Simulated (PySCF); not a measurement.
# A workflow on CH4ISi (SMILES C[SiH]I)

We compute a saddle-point search (UBP86-D3M(BJ)/SBKJC), then the energy, then a single-point energy (U-r2SCAN0-D4/6-311++G**), then the energy of CH4ISi. 

The results are computed with PySCF 2.14.0.

2 further runs of the same task are left out: 2 for a faulty analytic Hessian.

### 1 The molecule

CH4ISi: 7 atoms, total charge 0, spin state doublet. As SMILES, `C[SiH]I`. The run starts from this shape.

Bond lengths: C1–Si2 1.871 Å, Si2–I3 2.445 Å, C1–H4 1.093 Å, C1–H5 1.093 Å, C1–H6 1.091 Å, Si2–H7 1.492 Å. Angles: C1–Si2–I3 118.1°, C1–Si2–H7 125.1°, I3–Si2–H7 116.8°, Si2–C1–H4 116.3°, Si2–C1–H5 91.2°, Si2–C1–H6 121.0°, H4–C1–H5 108.6°, H4–C1–H6 108.8°, H5–C1–H6 108.7°.

### 2 A saddle-point search at UBP86-D3M(BJ)/SBKJC (core potential) (run 1)

File input.py:

```python
# C[SiH]I
from pyscf import gto, dft
from pyscf.geomopt.geometric_solver import kernel as optimise

mol = gto.M(
    atom='''
C     -0.510799     0.429548    -0.925917
Si     1.037300    -0.273900    -0.145700
I      1.169812    -2.695240     0.169333
H     -0.438699     1.450148    -1.310917
H     -1.015799     0.456448     0.043583
H     -1.111699    -0.164252    -1.615917
H      2.211182     0.528216     0.305501
''',
    max_memory=1860,
    charge=0,
    spin=1,
    ecp={'C': 'sbkjc', 'Si': 'sbkjc', 'I': 'sbkjc'},
    verbose=3,
    basis='sbkjc',
)

calc0 = dft.UKS(mol, xc='bp86')
calc0.max_cycle = 100
calc0.disp = 'd3bjm'
converged, mol_eq = optimise(calc0, maxsteps=60, transition=True, hessian=True)
print('converged:', converged)
print(mol_eq.tostring())

calc0.reset(mol_eq)
mol = mol_eq
calc0.kernel()
if not calc0.converged:
    calc0 = calc0.newton().run(calc0.mo_coeff, calc0.mo_occ)
e_final = calc0.e_tot
print('E(%s) = %.9f' % ('BP86', e_final))
```

Launch:

```console
$ OMP_NUM_THREADS=1 python input.py
```

Output:

```text
WARN: HOMO -0.0480288074485142 >= LUMO -0.0480288074485143

converged SCF energy = -23.3784142476534  <S^2> = 0.75314609  2S+1 = 2.0031436

WARN: DFTD3 does not support analytical Hessian, using finite difference

WARN: Mole.unit (angstrom) is changed to Bohr

[... 41 lines left out ...]
> Will converge when all 5 criteria are reached:
[... 48 lines left out ...]
Ground State Electronic Energy    : E0                        =   -23.37841425 au (    -14670.1764 kcal/mol)
[... 147 lines left out ...]
converged SCF energy = -23.392527295206  <S^2> = 0.75367771  2S+1 = 2.0036743
[... 181 lines left out ...]
converged SCF energy = -23.3935301178127  <S^2> = 0.7537563  2S+1 = 2.0037528
[... 170 lines left out ...]
Converged! =D
[... 1 line left out ...]
converged: True
C          -0.51053330        0.38066083       -0.82421928
Si          1.20790995       -0.18735967       -0.17606334
I           1.50756084       -2.62389377        0.47515223
H          -0.44080968        1.46467571       -1.05748995
H          -1.29708631        0.22632417       -0.05880410
H          -0.79156036       -0.16891925       -1.74471877
H           2.43384309        0.68053582       -0.00716637

converged SCF energy = -23.393534369416  <S^2> = 0.75375623  2S+1 = 2.0037527
E(BP86) = -23.393534369
```

Wall time 1.8 min (1 thread of Arm Neoverse V2, shared host); peak memory 0.67 GiB.

Step by step:

```tsv
step	energy from the first frame kept (eV)	largest force (eV/Å)
0	0.0000	1.4410
1	-0.0528	1.2746
2	-0.1198	1.0629
3	-0.1940	0.9698
4	-0.2774	0.9505
5	-0.3415	0.8156
6	-0.3840	0.5521
7	-0.4049	0.0940
8	-0.4066	0.0225
9	-0.4094	0.0162
10	-0.4102	0.0108
11	-0.4108	0.0041
12	-0.4112	0.0028
13	-0.4113	0.0017
14	-0.4114	0.0011
15	-0.4114	0.0006
16	-0.4114	0.0004
17	-0.4114	0.0003
18	-0.4114	0.0004
19	-0.4114	0.0002
```

After the run. Bond lengths: C1–Si2 1.922 Å, Si2–I3 2.540 Å, C1–H4 1.111 Å, C1–H5 1.108 Å, C1–H6 1.108 Å, Si2–H7 1.512 Å. Angles: C1–Si2–I3 118.4°, C1–Si2–H7 126.4°, I3–Si2–H7 115.2°, Si2–C1–H4 107.6°, Si2–C1–H5 111.1°, Si2–C1–H6 111.1°, H4–C1–H5 109.0°, H4–C1–H6 109.0°, H5–C1–H6 108.9°.

### 3 A single-point energy at UBP86-D3M(BJ)/SBKJC (core potential) (run 4)

File run.py:

```python
from pyscf import gto, dft

mol = gto.M(
    atom='''
C   -0.678200   0.449200  -0.331100
Si   1.037300  -0.273900  -0.145700
I    0.913700  -2.560700   0.711600
H   -0.606100   1.469800  -0.716100
H   -1.183200   0.476100   0.638400
H   -1.279100  -0.144600  -1.021100
H    1.856700   0.516200   0.818300
''',
    spin=1,
    ecp={'C': 'sbkjc', 'Si': 'sbkjc', 'I': 'sbkjc'},
    basis='sbkjc',
    max_memory=1860,
    verbose=3,
    charge=0,
)

mf = dft.UKS(mol)
mf.xc = 'bp86'
mf.max_cycle = 100
mf.disp = 'd3bjm'
mf.kernel()
if not mf.converged:
    mf = mf.newton().run(mf.mo_coeff, mf.mo_occ)

etot = mf.e_tot
print('E = %.10f Eh' % etot)
```

Launch:

```console
$ OMP_NUM_THREADS=1 python run.py
```

Output:

```text
converged SCF energy = -23.4043377891225  <S^2> = 0.75103834  2S+1 = 2.0010381
E = -23.4043377891 Eh
```

Run time: 3.3 s. Hardware: 1 thread of Arm Neoverse V2, shared host; peak memory 0.22 GiB.

### 4 The energy at U-r2SCAN0-D4/6-311++G(d,p) (sfX2C, Cartesian functions) (run 5)

File run.py:

```python
from pyscf import gto, dft

mol = gto.M(
    atom=[
    ('C', (-0.510533, 0.380661, -0.824219)),
    ('Si', (1.207910, -0.187360, -0.176063)),
    ('I', (1.507561, -2.623894, 0.475152)),
    ('H', (-0.440810, 1.464676, -1.057490)),
    ('H', (-1.297086, 0.226324, -0.058804)),
    ('H', (-0.791560, -0.168919, -1.744719)),
    ('H', (2.433843, 0.680536, -0.007166)),
],
    cart=True,
    spin=1,
    verbose=3,
    basis='6-311++g**',
    max_memory=1860,
)

myscf = dft.UKS(mol)
myscf.xc = 'r2scan0'
myscf = myscf.sfx2c1e()
myscf.disp = 'd4'
myscf.kernel()
if not myscf.converged:
    myscf = myscf.newton().run(myscf.mo_coeff, myscf.mo_occ)

e_final = myscf.e_tot
print(f'total energy: {e_final:.8f} hartree')
```

Launch:

```console
$ OMP_NUM_THREADS=1 python run.py
```

Output:

```text
WARN: 1 small eigenvectors of overlap matrix removed because of linear dependency between AOs.

WARN: HOMO -0.129135321072221 >= LUMO -0.129135321072295

converged SCF energy = -7410.52562929912  <S^2> = 0.76253714  2S+1 = 2.0124981
total energy: -7410.52562930 hartree
```

Wall time 75 s (1 thread of Arm Neoverse V2, shared host); peak memory 1.1 GiB.

### 5 The energy at U-r2SCAN0-D4/6-311++G(d,p) (sfX2C, Cartesian functions) (run 6)

File input.py:

```python
from pyscf import gto, dft

mol = gto.Mole()
mol.atom = [
    ('C', (-0.678200, 0.449200, -0.331100)),
    ('Si', (1.037300, -0.273900, -0.145700)),
    ('I', (0.913700, -2.560700, 0.711600)),
    ('H', (-0.606100, 1.469800, -0.716100)),
    ('H', (-1.183200, 0.476100, 0.638400)),
    ('H', (-1.279100, -0.144600, -1.021100)),
    ('H', (1.856700, 0.516200, 0.818300)),
]
mol.spin = 1
mol.cart = True
mol.basis = '6-311++g**'
mol.max_memory = 1860
mol.symmetry = True
mol.verbose = 3
mol.build()

ks = dft.UKS(mol)
ks.xc = 'r2scan0'
ks = ks.sfx2c1e()
ks.disp = 'd4'
ks.kernel()
if not ks.converged:
    ks = ks.newton().run(ks.mo_coeff, ks.mo_occ)

e_final = ks.e_tot
print(f'total energy: {e_final:.8f} hartree')
```

Launch:

```console
$ OMP_NUM_THREADS=1 python input.py
```

Output:

```text
WARN: 1 small eigenvectors of overlap matrix removed because of linear dependency between AOs.

WARN: HOMO -0.174744812957711 >= LUMO -0.174744812957672

converged SCF energy = -7410.54903406096  <S^2> = 0.75312494  2S+1 = 2.0031225
total energy: -7410.54903406 hartree
```

Wall time 74 s (1 thread of Arm Neoverse V2, shared host); peak memory 1.1 GiB.

### 6 Outcome

```
                                                          quantity           value
               run 1, UBP86-D3M(BJ)/SBKJC: total energy at the end    -23.39353 Eh
                         run 1, UBP86-D3M(BJ)/SBKJC: dipole moment          2.49 D
    run 1, UBP86-D3M(BJ)/SBKJC: HOMO energy (highest over α and β)        -4.24 eV
     run 1, UBP86-D3M(BJ)/SBKJC: LUMO energy (lowest over α and β)        -2.78 eV
                     run 1, UBP86-D3M(BJ)/SBKJC: dispersion energy   -17.91 kJ/mol
                                  run 1, UBP86-D3M(BJ)/SBKJC: ⟨S²⟩           0.754
                          run 4, UBP86-D3M(BJ)/SBKJC: total energy    -23.40434 Eh
                         run 4, UBP86-D3M(BJ)/SBKJC: dipole moment          2.37 D
    run 4, UBP86-D3M(BJ)/SBKJC: HOMO energy (highest over α and β)        -5.10 eV
     run 4, UBP86-D3M(BJ)/SBKJC: LUMO energy (lowest over α and β)        -3.73 eV
                     run 4, UBP86-D3M(BJ)/SBKJC: dispersion energy   -19.06 kJ/mol
                                  run 4, UBP86-D3M(BJ)/SBKJC: ⟨S²⟩           0.751
                      run 5, U-r2SCAN0-D4/6-311++G**: total energy  -7410.52563 Eh
                     run 5, U-r2SCAN0-D4/6-311++G**: dipole moment          2.27 D
run 5, U-r2SCAN0-D4/6-311++G**: HOMO energy (highest over α and β)        -5.37 eV
 run 5, U-r2SCAN0-D4/6-311++G**: LUMO energy (lowest over α and β)        -1.83 eV
                 run 5, U-r2SCAN0-D4/6-311++G**: dispersion energy    -4.10 kJ/mol
                              run 5, U-r2SCAN0-D4/6-311++G**: ⟨S²⟩           0.763
                      run 6, U-r2SCAN0-D4/6-311++G**: total energy  -7410.54903 Eh
                     run 6, U-r2SCAN0-D4/6-311++G**: dipole moment          2.05 D
run 6, U-r2SCAN0-D4/6-311++G**: HOMO energy (highest over α and β)        -6.37 eV
 run 6, U-r2SCAN0-D4/6-311++G**: LUMO energy (lowest over α and β)        -2.42 eV
                 run 6, U-r2SCAN0-D4/6-311++G**: dispersion energy    -4.22 kJ/mol
                              run 6, U-r2SCAN0-D4/6-311++G**: ⟨S²⟩           0.753
```

In words: Mulliken charges (run 4, UBP86-D3M(BJ)/SBKJC) run from -0.63 on C1 to +0.22 on H6. Mulliken charges (run 5, U-r2SCAN0-D4/6-311++G**) run from -0.63 on C1 to +0.30 on Si2; in a basis this large or diffuse they mean little. The basis (run 5, U-r2SCAN0-D4/6-311++G**) was contracted for non-relativistic atoms, which limits what the relativistic Hamiltonian can do in the core. Mulliken charges (run 6, U-r2SCAN0-D4/6-311++G**) run from -0.67 on C1 to +0.45 on Si2; in a basis this large or diffuse they mean little. The basis (run 6, U-r2SCAN0-D4/6-311++G**) was contracted for non-relativistic atoms, which limits what the relativistic Hamiltonian can do in the core.
